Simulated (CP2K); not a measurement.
# A workflow on CH4OSiZn (SMILES [ZnH][CH]1O[SiH2]1), part 2 of 2

CP2K 2026.2. Earlier steps stand in the parts before.

## Step 3: The harmonic vibrations at GFN2-xTB (run 2)

File run.inp:

```
&GLOBAL
  PROJECT run
  RUN_TYPE VIBRATIONAL_ANALYSIS
  PRINT_LEVEL LOW
&END GLOBAL

&FORCE_EVAL
  METHOD QUICKSTEP
  &DFT
    &QS
      METHOD XTB
      EPS_DEFAULT 1.0E-10
      &XTB
        GFN_TYPE TBLITE
        &TBLITE
          METHOD GFN2
        &END TBLITE
        CHECK_ATOMIC_CHARGES F
      &END XTB
    &END QS
    ! no periodic images
    &POISSON
      PERIODIC NONE
      POISSON_SOLVER ANALYTIC
    &END POISSON
    ! self-consistent field
    &SCF
      SCF_GUESS ATOMIC
      EPS_SCF 1.0E-08
      MAX_SCF 150
      ADDED_MOS 4
      &DIAGONALIZATION
        ALGORITHM STANDARD
      &END DIAGONALIZATION
      &MIXING
        METHOD DIRECT_P_MIXING
        ALPHA 0.4
      &END MIXING
    &END SCF
    ! extra output
    &PRINT
      &MOMENTS
        PERIODIC F
        REFERENCE COM
        MAX_MOMENT 1
      &END MOMENTS
      &MULLIKEN OFF
      &END MULLIKEN
      &HIRSHFELD OFF
      &END HIRSHFELD
    &END PRINT
  &END DFT
  &SUBSYS
    ! vacuum box
    &CELL
      ABC 12.7 13.1 14.1
      PERIODIC NONE
    &END CELL
    &COORD
      Zn     7.049247     7.329860     3.735315
      C      6.628897     7.758931     7.071228
      O      6.745422     6.504144     7.794775
      Si     6.968197     6.169996     6.184645
      H      5.636214     8.179143     7.152098
      H      7.413075     8.452784     7.340218
      H      8.346285     5.758390     5.958867
      H      5.852421     5.373911     5.693935
    &END COORD
    &TOPOLOGY
      &CENTER_COORDINATES
      &END CENTER_COORDINATES
    &END TOPOLOGY
  &END SUBSYS
&END FORCE_EVAL

! normal modes by finite differences
&VIBRATIONAL_ANALYSIS
  DX 0.01
  INTENSITIES T
  NPROC_REP 1
  ! extra output
  &PRINT
    &PROGRAM_RUN_INFO ON
    &END PROGRAM_RUN_INFO
  &END PRINT
&END VIBRATIONAL_ANALYSIS
```

Run with:

```console
$ OMP_NUM_THREADS=1 cp2k.psmp run.inp > run.out
```

The log of the run, shortened:

```text
CP2K| version string:                                       CP2K version 2026.2
[...]
 GLOBAL| Method name                                                        CP2K
[...]
 GLOBAL| Run type                                           VIBRATIONAL_ANALYSIS
[...]
                             - Atoms:                                          8
[...]
                             - Spherical basis functions:                     25
[...]
  Dipole moment [Debye]
    X=   -0.00458016 Y=   -0.00359662 Z=   -0.01483986     Total=     0.01594161
 VIB|
[...]
 VIB|Frequency (cm^-1)  9.7207037568E+01    1.2440924979E+02    1.4027635386E+02
 VIB|IR int (KM/Mole)   3.0839878195E+00    6.9192992481E+00    4.4586055798E+00
[...]
 VIB|Frequency (cm^-1)  1.1002608073E+03    1.4539555229E+03    2.2833935410E+03
 VIB|IR int (KM/Mole)   2.9249857686E+00    2.8942250442E+01    8.6766983437E+01
[...]
 VIB|Frequency (cm^-1)  2.2850654562E+03    3.0327364465E+03    3.0407949328E+03
 VIB|IR int (KM/Mole)   2.4554172191E+02    2.3188581117E+01    6.2865408286E+01
[...]
```

Wall time 2.8 s (1 thread of Arm Neoverse N1, shared host); peak memory 0.14 GiB.

## Step 4: What came out

What follows sums up all 2 parts.

| quantity | value |
| --- | --- |
| run 1, GFN2-xTB: total energy at the end | -10.50014 Eh |
| run 1, GFN2-xTB: dipole moment (from atomic charges alone) | 4.45 D |
| run 2, GFN2-xTB: lowest harmonic wavenumber | 97 cm⁻¹ |
| run 2, GFN2-xTB: highest harmonic wavenumber | 3041 cm⁻¹ |
| run 2, GFN2-xTB: zero-point energy | 121.2 kJ/mol |

What this shows: The dipole (run 1, GFN2-xTB) comes from point charges on the atoms alone, without atomic dipoles, so it is partial. The optimisation (run 1, GFN2-xTB) took 56 steps and changed the energy by -4.456 eV. Bonds broke or formed on the way. All 18 modes (run 2, GFN2-xTB) are real, so the shape is a minimum at this level.
